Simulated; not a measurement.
# LaAg: a line through a two-coordinate scan

Aim: follow the energy of LaAg (Pm-3m, No. 221; 2 atoms in the cell) along one coordinate, c/a of the conventional cell, with the other held at volume per atom = 29.23 Å³.

Method: DFT PBE, scalar-relativistic, plane waves, PAW.

20 further runs of the same task are left out: 20 set aside as unsound or not needed.

### Step 1. Starting point

The structure is cubic, space group Pm-3m (No. 221). Conventional cell: a = 3.831 Å, b = 3.831 Å, c = 3.831 Å, α = 90.00°, β = 90.00°, γ = 90.00°. Around La (site symmetry m-3m) lie 8 Ag at 3.32 Å. Around Ag (site symmetry m-3m) lie 8 La at 3.32 Å.

As a file:

```
La Ag
1.0
     3.83060    0.00000    0.00000
     0.00000    3.83060    0.00000
     0.00000    0.00000    3.83060
La Ag
1 1
Direct
  0.00000 0.00000 0.00000
  0.50000 0.50000 0.50000
```

This cell was relaxed beforehand with the same method: volume 28.10 Å³/atom, gap on the mesh none (metal).

### Step 2. Plan of the line

The energy is mapped over volume and the cell's shape.

- volume per atom: 7 values from 24.73 to 31.48 Å³
- c/a of the conventional cell: 9 values from 0.870 to 1.518

Nothing else is relaxed (symmetry fixes all fractional coordinates). Energies count from the relaxed crystal. Points are written as (first, second).

### Step 3. Grid point (29.23 Å³, 0.870)

The input, input.yaml:

```yaml
crystal:
  lattice:
    - [4.0650885017, 0.0, 0.0]
    - [0.0, 4.0650885017, 0.0]
    - [0.0, 0.0, 3.5374400142]
  atoms:
    - { symbol: La, position: [0.0, 0.0, 0.0] }
    - { symbol: Ag, position: [0.5, 0.5, 0.5] }
basis:
  ecutwfc: 420
kpoints:
  mp_grid: { grid: [14, 14, 14] }
hamiltonian:
  xc: pbe
scf:
  occupations: { method: gaussian, width: 0.15 }
output:
  forces: true
  stress: true
  eigenvalues: true
```

Command:

```
$ dft run input.yaml --threads 2 --pin off --max-ram 5120MiB --backend cpu --events-out ev --progress --plain --runs-dir out
```

The log of the run, shortened:

```text
Warning: RAYON_NUM_THREADS=2 ignored (pool sized by the plan → 2); use --threads N
[...]
Pseudopotentials: kind: paw
Pseudopotential: La, paw, valence charge 11, recommended cutoff 420 eV (normal), La.paw
Pseudopotential: Ag, paw, valence charge 19, recommended cutoff 420 eV (normal), Ag.paw
Functional definition: PBE
[...]
Crystal: 2 atoms, lattice volume = 58.456 Å³
Basis set: ecut = 420 eV, 1147 PW (Γ), exchange–correlation on 60×60×48 points (8 copies of the dense FFT grid, shifted against one another)
Bands: 19, of which v1, the nominal top of the filled ones, is band 15 counted from 1 (14 counted from 0)
Symmetry: 16 space group operations
Space group: P4/mmm (ITA 123), of the structure as read, at distance tolerance 3.9e-5 Å
k-points: 288 of 2744
[...]
SCF iter   1: F=—  HF=-13841.130634 eV  |F-HF|=—  |Δ(HF+E_count)|=         —  Δρ=1.95e-3  dr2=2.58e-3  ethr=1.77e-3  ⟨swp⟩=3.1  Hψ=19019  notcnv=0
[...]
SCF iter   6: F=-13841.130990 eV  HF=-13841.130990 eV  |F-HF|=1.90e-8  |Δ(HF+E_count)|=   1.18e-7  Δρ=9.15e-6  dr2=4.52e-8  ethr=3.33e-10  ⟨swp⟩=6.5  Hψ=26633  notcnv=0
[...]
SCF converged after 6 iterations
Free energy (F): -13841.130990 eV
[...]
E sigma→0 (E₀):  -13841.117630 eV
Entropy (-TS):   -0.026720 eV (-13.360 meV/atom)
Fermi energy:    11.995610 eV
[...]
--- Forces (eV/Å), atoms counted from 1 ---
  atom   1  La    -0.00000000     0.00000000     0.00000000
  atom   2  Ag     0.00000000     0.00000000     0.00000000
[...]
--- Stress (GPa, compression-positive) ---
       -3.053100       0.000000       0.000000
        0.000000      -3.053100       0.000000
        0.000000       0.000000      -0.203957
  P = ⅓ Tr σ = -2.1034 GPa (-21.034 kbar)
--- Band table (eV; the first three rows and the last of 288) ---
  k-point 0: bands = ["-80.1565", "-43.6255", "-43.6255", "-43.5877", "-21.1919", "-4.6962", "-4.6962", "-4.2784", "6.9560", "7.0395", "7.1249", "7.4535", "7.6893", "7.6893", "11.8864", "12.3721", "13.3123", "13.3123", "13.3958"]
[...]
```

Run time: 8.6 s. Hardware: 2 threads of Arm Neoverse V1, shared host; peak memory 0.53 GiB.

Energy on the map's scale: 30 meV/atom.

### Step 4. The run at (29.23 Å³, 0.933)

Changes to input.yaml since step 3:

```diff
@@ -2,5 +2,5 @@
   lattice:
-    - [4.0650885017, 0.0, 0.0]
-    - [0.0, 4.0650885017, 0.0]
-    - [0.0, 0.0, 3.5374400142]
+    - [3.9720391367, 0.0, 0.0]
+    - [0.0, 3.9720391367, 0.0]
+    - [0.0, 0.0, 3.7051181068]
   atoms:
```

Command:

```
$ dft run input.yaml --threads 2 --pin off --max-ram 5120MiB --backend cpu --events-out ev --progress --plain --runs-dir out
```

The log of the run, shortened:

```text
[...]
SCF converged after 6 iterations
Free energy (F): -13841.167383 eV
[...]
E sigma→0 (E₀):  -13841.155642 eV
Entropy (-TS):   -0.023482 eV (-11.741 meV/atom)
Fermi energy:    12.038939 eV
[...]
--- Forces (eV/Å), atoms counted from 1 ---
  atom   1  La     0.00000000     0.00000000     0.00000000
  atom   2  Ag     0.00000000     0.00000000     0.00000000
[...]
--- Stress (GPa, compression-positive) ---
       -2.365681       0.000000       0.000000
        0.000000      -2.365681       0.000000
        0.000000       0.000000      -0.967213
  P = ⅓ Tr σ = -1.8995 GPa (-18.995 kbar)
--- Band table (eV; the first three rows and the last of 288) ---
  k-point 0: bands = ["-80.1388", "-43.6011", "-43.6011", "-43.5809", "-21.2023", "-4.6627", "-4.6627", "-4.4778", "7.0132", "7.0650", "7.1015", "7.5386", "7.6512", "7.6512", "12.0791", "12.3201", "13.3491", "13.3491", "13.3992"]
[...]
```

It took 9.8 s on 2 threads of Arm Neoverse V1, shared host; peak memory 0.53 GiB.

That is 12 meV/atom from the zero.

### Step 5. The run at (29.23 Å³, 1.000)

Changes to input.yaml since step 4:

```diff
@@ -2,5 +2,5 @@
   lattice:
-    - [3.9720391367, 0.0, 0.0]
-    - [0.0, 3.9720391367, 0.0]
-    - [0.0, 0.0, 3.7051181068]
+    - [3.8809945373, 0.0, 0.0]
+    - [0.0, 3.8809945373, 0.0]
+    - [0.0, 0.0, 3.8809945373]
   atoms:
@@ -20 +20,5 @@
   eigenvalues: true
+  write_density: true
+  write_potential: true
+  elf: true
+  volumetric_format: npy
```

Command:

```
$ dft run input.yaml --threads 2 --pin off --max-ram 5120MiB --backend cpu --events-out ev --progress --plain --runs-dir out
```

The log of the run, shortened:

```text
[...]
SCF converged after 6 iterations
Free energy (F): -13841.177817 eV
[...]
E sigma→0 (E₀):  -13841.166162 eV
Entropy (-TS):   -0.023310 eV (-11.655 meV/atom)
Fermi energy:    12.066561 eV
[...]
--- Forces (eV/Å), atoms counted from 1 ---
  atom   1  La    -0.00000000     0.00000000     0.00000000
  atom   2  Ag     0.00000000    -0.00000000     0.00000000
[...]
--- Stress (GPa, compression-positive) ---
       -1.814260       0.000000       0.000000
        0.000000      -1.814260       0.000000
        0.000000       0.000000      -1.814260
  P = ⅓ Tr σ = -1.8143 GPa (-18.143 kbar)
--- Band table (eV; the first three rows and the last of 120) ---
  k-point 0: bands = ["-80.1335", "-43.5887", "-43.5887", "-43.5887", "-21.2054", "-4.6147", "-4.6147", "-4.6147", "7.0351", "7.0813", "7.0813", "7.6145", "7.6145", "7.6145", "12.2270", "12.2270", "13.3952", "13.3952", "13.3952"]
[...]
```

It took 5.5 s on 2 threads of Arm Neoverse V1, shared host; peak memory 0.42 GiB.

Density in a lattice plane of the grid's cell (edges 3.88 and 3.88 Å, at 0.000 of the third edge), which holds La.

Ten even steps from '0' (0.06 e/Å³) to '9' (1.70 e/Å³):
```
889997421000000012479998
999986310000000001368999
999864210000000001246899
877542100000000000124577
443321000000000000012334
211100000000000000000111
000000000000000000000000
000000000000000000000000
000000000000000000000000
000000000000000000000000
000000000000000000000000
000000000000000000000000
000000000000000000000000
211100000000000000000111
443321000000000000012334
877542100000000000124577
999864210000000001246899
999986310000000001368999
889997421000000012479998
788997421000000012479988
```
Columns run along the first of these edges and rows up along the second, over one cell in 24 and 20 even steps from the bottom left corner. Atoms in the plane (fractional): La at (0.00, 0.00).

ELF in the same plane.

Ten even steps from '0' (0.02) to '9' (0.84):
```
003799963100000136999730
347899852100000125899874
899999742101110124799999
999997421111211112479999
998864211122222111246889
665432111223332211123456
221111112233333221111112
000001123333333332110000
000011233333333333211000
000112233333333333221100
000011233333333333211000
000001123333333332110000
221111112233333221111112
665432111223332211123456
998864211122222111246889
999997421111211112479999
899999742101110124799999
347899852100000125899874
003799963100000136999730
002699963100000136999620
```
Columns run along the first of these edges and rows up along the second, over one cell in 24 and 20 even steps from the bottom left corner. Atoms in the plane (fractional): La at (0.00, 0.00).

Both are smooth fields of the valence electrons: close to the nuclei they are not physical.

That is 7 meV/atom from the zero.

### Step 6. Changed: xc_grid 4, occupations.width 0.001

The input, input.yaml:

```yaml
crystal:
  lattice:
    - [3.8809945373, 0.0, 0.0]
    - [0.0, 3.8809945373, 0.0]
    - [0.0, 0.0, 3.8809945373]
  atoms:
    - { symbol: La, position: [0.0, 0.0, 0.0] }
    - { symbol: Ag, position: [0.5, 0.5, 0.5] }
basis:
  ecutwfc: 420
  xc_grid: 4
kpoints:
  mp_grid: { grid: [14, 14, 14] }
hamiltonian:
  xc: pbe
scf:
  occupations: { method: gaussian, width: 0.001 }
output:
  forces: true
  eigenvalues: true
  stress: true
```

Command:

```
$ dft run input.yaml --threads 2 --pin off --max-ram 5120MiB --backend cpu --events-out ev --progress --plain --runs-dir out
```

The log of the run, shortened:

```text
Warning: RAYON_NUM_THREADS=2 ignored (pool sized by the plan → 2); use --threads N
[...]
[... 4 set-up lines as earlier in the session ...]
[...]
Crystal: 2 atoms, lattice volume = 58.456 Å³
Basis set: ecut = 420 eV, 1189 PW (Γ), exchange–correlation on 108×108×108 points (64 copies of the dense FFT grid, shifted against one another)
Bands: 19, of which v1, the nominal top of the filled ones, is band 15 counted from 1 (14 counted from 0)
Symmetry: 48 space group operations
Space group: Pm-3m (ITA 221), of the structure as read, at distance tolerance 3.9e-5 Å
k-points: 120 of 2744
[...]
SCF iter   1: F=—  HF=-13841.168766 eV  |F-HF|=—  |Δ(HF+E_count)|=         —  Δρ=2.76e-3  dr2=8.09e-3  ethr=1.77e-3  ⟨swp⟩=3.3  Hψ=8706  notcnv=0
[...]
SCF converged after 6 iterations
Free energy (F): -13841.167158 eV
[...]
E sigma→0 (E₀):  -13841.167155 eV
Entropy (-TS):   -0.000005 eV (-0.002 meV/atom)
Fermi energy:    12.069117 eV
[...]
--- Forces (eV/Å), atoms counted from 1 ---
  atom   1  La    -0.00000000     0.00000000    -0.00000000
  atom   2  Ag     0.00000000     0.00000000     0.00000000
[...]
--- Stress (GPa, compression-positive) ---
       -1.752713      -0.000000      -0.000000
        0.000000      -1.752713       0.000000
        0.000000       0.000000      -1.752713
  P = ⅓ Tr σ = -1.7527 GPa (-17.527 kbar)
--- Band table (eV; the first three rows and the last of 120) ---
  k-point 0: bands = ["-80.1225", "-43.5774", "-43.5774", "-43.5774", "-21.2184", "-4.6270", "-4.6270", "-4.6270", "7.0382", "7.0915", "7.0915", "7.6256", "7.6256", "7.6256", "12.2241", "12.2241", "13.3854", "13.3854", "13.3854"]
[...]
```

Run time: 5.2 s. Hardware: 2 threads of Arm Neoverse V1, shared host; peak memory 0.47 GiB.

| run | ending | energy change | pressure (GPa) | gap (eV) | force (eV/Å) | cycles | time |
| --- | --- | --- | --- | --- | --- | --- | --- |
| step 5 | converged | 0 | -1.8 | 0.00 | 0.00 | 6 | 5.5 s |
| variant | converged | -0.5 meV/atom (σ→0) | -1.8 | 0.00 | 0.00 | 6 | 5.2 s |

Changing the numerical grids and smearing hardly moves the energy: -0.5 meV/atom.

### Step 7. The run at (29.23 Å³, 1.072)

Changes to input.yaml since step 5:

```diff
@@ -2,5 +2,5 @@
   lattice:
-    - [3.8809945373, 0.0, 0.0]
-    - [0.0, 3.8809945373, 0.0]
-    - [0.0, 0.0, 3.8809945373]
+    - [3.7920853445, 0.0, 0.0]
+    - [0.0, 3.7920853445, 0.0]
+    - [0.0, 0.0, 4.0651154894]
   atoms:
```

Command:

```
$ dft run input.yaml --threads 2 --pin off --max-ram 5120MiB --backend cpu --events-out ev --progress --plain --runs-dir out
```

The log of the run, shortened:

```text
Warning: RAYON_NUM_THREADS=2 ignored (pool sized by the plan → 2); use --threads N
[...]
[... 4 set-up lines as earlier in the session ...]
[...]
Crystal: 2 atoms, lattice volume = 58.456 Å³
Basis set: ecut = 420 eV, 1149 PW (Γ), exchange–correlation on 54×54×60 points (8 copies of the dense FFT grid, shifted against one another)
Bands: 19, of which v1, the nominal top of the filled ones, is band 15 counted from 1 (14 counted from 0)
[... 2 set-up lines as earlier in the session ...]
k-points: 288 of 2744
[...]
SCF iter   1: F=—  HF=-13841.168457 eV  |F-HF|=—  |Δ(HF+E_count)|=         —  Δρ=2.06e-3  dr2=4.43e-3  ethr=1.77e-3  ⟨swp⟩=3.0  Hψ=18969  notcnv=0
[...]
SCF iter   7: F=-13841.167974 eV  HF=-13841.167974 eV  |F-HF|=4.44e-10  |Δ(HF+E_count)|=   9.09e-9  Δρ=2.33e-6  dr2=4.23e-9  ethr=3.33e-10  ⟨swp⟩=9.1  Hψ=39270  notcnv=0
[...]
SCF converged after 7 iterations
Free energy (F): -13841.167974 eV
[...]
E sigma→0 (E₀):  -13841.156405 eV
Entropy (-TS):   -0.023138 eV (-11.569 meV/atom)
Fermi energy:    12.051460 eV
[...]
--- Forces (eV/Å), atoms counted from 1 ---
  atom   1  La     0.00000000     0.00000000     0.00000000
  atom   2  Ag     0.00000000     0.00000000     0.00000000
[...]
--- Stress (GPa, compression-positive) ---
       -1.511692       0.000000       0.000000
        0.000000      -1.511692       0.000000
        0.000000       0.000000      -2.753626
  P = ⅓ Tr σ = -1.9257 GPa (-19.257 kbar)
--- Band table (eV; the first three rows and the last of 288) ---
  k-point 0: bands = ["-80.1376", "-43.6046", "-43.5875", "-43.5875", "-21.2022", "-4.7059", "-4.5505", "-4.5505", "7.0143", "7.0843", "7.0858", "7.5831", "7.5831", "7.6789", "12.0997", "12.2953", "13.3157", "13.3714", "13.4260"]
[...]
```

Run time: 12 s. Hardware: 2 threads of Arm Neoverse V1, shared host; peak memory 0.54 GiB.

Density in a lattice plane of the grid's cell (edges 3.79 and 4.07 Å, at 0.000 of the third edge), which holds La.

Ten even steps from ' ' (0.05 e/Å³) to '@' (1.66 e/Å³):
```
%%%%@@@@%%**--..              ..--**%%@@@@%%
@@@@@@@@##++::..              ..::++##@@@@@@
@@@@@@##++--::                  ::--++##@@@@
####**++--::..                  ..::--++**##
==----::....                      ....::----
........                              ......
                                            
                                            
                                            
                                            
                                            
                                            
                                            
........                              ......
==----::....                      ....::----
####**++--::..                  ..::--++**##
@@@@@@##++--::                  ::--++##@@@@
@@@@@@@@##++::..              ..::++##@@@@@@
%%%%@@@@%%**--..              ..--**%%@@@@%%
%%%%@@@@@@**==..              ..==**@@@@@@%%
```
Columns run along the first of these edges and rows up along the second, over one cell in 22 and 20 even steps from the bottom left corner. Atoms in the plane (fractional): La at (0.00, 0.00).

ELF in the same plane.

Ten even steps from ' ' (0.02) to '@' (0.84):
```
    ==##@@@@%%++..          ..++%%@@@@##==  
==++##@@@@@@##==..          ..==##@@@@@@##++
%%@@@@@@@@%%++::..............::++%%@@@@@@@@
@@@@@@@@%%**--..................--**%%@@@@@@
%%%%%%**++--......::::::::::......--++**%%%%
++====--::......::::------::::......::--====
..............::::----------::::............
        ....::::--------------::::....      
        ..::::------------------::::..      
      ....::----------------------::....    
        ..::::------------------::::..      
        ....::::--------------::::....      
..............::::----------::::............
++====--::......::::------::::......::--====
%%%%%%**++--......::::::::::......--++**%%%%
@@@@@@@@%%**--..................--**%%@@@@@@
%%@@@@@@@@%%++::..............::++%%@@@@@@@@
==++##@@@@@@##==..          ..==##@@@@@@##++
    ==##@@@@%%++..          ..++%%@@@@##==  
    ::**@@@@%%++::          ::++%%@@@@**::  
```
Columns run along the first of these edges and rows up along the second, over one cell in 22 and 20 even steps from the bottom left corner. Atoms in the plane (fractional): La at (0.00, 0.00).

Both are smooth fields of the valence electrons: close to the nuclei they are not physical.

Energy on the map's scale: 11 meV/atom.

### Step 8. Grid point (29.23 Å³, 1.149)

The input, input.yaml:

```yaml
crystal:
  lattice:
    - [3.7051957652, 0.0, 0.0]
    - [0.0, 3.7051957652, 0.0]
    - [0.0, 0.0, 4.2580109733]
  atoms:
    - { symbol: La, position: [0.0, 0.0, 0.0] }
    - { symbol: Ag, position: [0.5, 0.5, 0.5] }
basis:
  ecutwfc: 420
kpoints:
  mp_grid: { grid: [14, 14, 14] }
hamiltonian:
  xc: pbe
scf:
  occupations: { method: gaussian, width: 0.15 }
output:
  forces: true
  stress: true
  eigenvalues: true
```

Command:

```
$ dft run input.yaml --threads 2 --pin off --max-ram 5120MiB --backend cpu --events-out ev --progress --plain --runs-dir out
```

The log of the run, shortened:

```text
[...]
SCF converged after 7 iterations
Free energy (F): -13841.134985 eV
[...]
E sigma→0 (E₀):  -13841.122766 eV
Entropy (-TS):   -0.024439 eV (-12.219 meV/atom)
Fermi energy:    12.007372 eV
[...]
--- Forces (eV/Å), atoms counted from 1 ---
  atom   1  La    -0.00000000     0.00000000     0.00000000
  atom   2  Ag     0.00000000    -0.00000000    -0.00000000
[...]
--- Stress (GPa, compression-positive) ---
       -1.250776      -0.000000       0.000000
       -0.000000      -1.250776      -0.000000
        0.000000      -0.000000      -3.880579
  P = ⅓ Tr σ = -2.1274 GPa (-21.274 kbar)
--- Band table (eV; the first three rows and the last of 288) ---
  k-point 0: bands = ["-80.1387", "-43.6164", "-43.5845", "-43.5845", "-21.2016", "-4.7737", "-4.4768", "-4.4768", "6.9805", "7.0883", "7.1009", "7.5698", "7.5698", "7.7444", "11.9464", "12.2674", "13.2418", "13.3320", "13.4465"]
[...]
```

Run time: 9.6 s. Hardware: 2 threads of Arm Neoverse V1, shared host; peak memory 0.53 GiB.

On the map this point reads 28 meV/atom.

### Step 9. Point (29.23 Å³, 1.232)

Changes to input.yaml since step 8:

```diff
@@ -2,5 +2,5 @@
   lattice:
-    - [3.7051957652, 0.0, 0.0]
-    - [0.0, 3.7051957652, 0.0]
-    - [0.0, 0.0, 4.2580109733]
+    - [3.620257502, 0.0, 0.0]
+    - [0.0, 3.620257502, 0.0]
+    - [0.0, 0.0, 4.4601572425]
   atoms:
@@ -20 +20,5 @@
   eigenvalues: true
+  write_density: true
+  write_potential: true
+  elf: true
+  volumetric_format: npy
```

Command:

```
$ dft run input.yaml --threads 2 --pin off --max-ram 5120MiB --backend cpu --events-out ev --progress --plain --runs-dir out
```

The log of the run, shortened:

```text
Warning: RAYON_NUM_THREADS=2 ignored (pool sized by the plan → 2); use --threads N
[...]
[... 4 set-up lines as earlier in the session ...]
[...]
Crystal: 2 atoms, lattice volume = 58.456 Å³
Basis set: ecut = 420 eV, 1143 PW (Γ), exchange–correlation on 50×50×60 points (8 copies of the dense FFT grid, shifted against one another)
Bands: 19, of which v1, the nominal top of the filled ones, is band 15 counted from 1 (14 counted from 0)
[... 2 set-up lines as earlier in the session ...]
k-points: 288 of 2744
[...]
SCF iter   1: F=—  HF=-13841.081832 eV  |F-HF|=—  |Δ(HF+E_count)|=         —  Δρ=2.28e-3  dr2=4.48e-3  ethr=1.77e-3  ⟨swp⟩=3.0  Hψ=18998  notcnv=0
[...]
SCF iter   6: F=-13841.081716 eV  HF=-13841.081716 eV  |F-HF|=7.55e-9  |Δ(HF+E_count)|=   2.84e-8  Δρ=1.02e-5  dr2=7.84e-8  ethr=3.33e-10  ⟨swp⟩=8.9  Hψ=42500  notcnv=0
[...]
SCF converged after 6 iterations
Free energy (F): -13841.081716 eV
[...]
E sigma→0 (E₀):  -13841.068285 eV
Entropy (-TS):   -0.026860 eV (-13.430 meV/atom)
Fermi energy:    11.960780 eV
[...]
--- Forces (eV/Å), atoms counted from 1 ---
  atom   1  La    -0.00000000     0.00000000     0.00000000
  atom   2  Ag     0.00000000     0.00000000     0.00000000
[...]
--- Stress (GPa, compression-positive) ---
       -1.260728       0.000000       0.000000
        0.000000      -1.260728       0.000000
        0.000000       0.000000      -4.798872
  P = ⅓ Tr σ = -2.4401 GPa (-24.401 kbar)
--- Band table (eV; the first three rows and the last of 288) ---
  k-point 0: bands = ["-80.1384", "-43.6245", "-43.5815", "-43.5815", "-21.2033", "-4.8259", "-4.3914", "-4.3914", "6.9458", "7.0860", "7.1232", "7.5751", "7.5751", "7.8093", "11.7774", "12.1490", "13.1746", "13.3008", "13.4689"]
[...]
```

It took 13 s on 2 threads of Arm Neoverse V1, shared host; peak memory 0.54 GiB.

Energy on the map's scale: 55 meV/atom.

(Continued in part 2 of 2.)
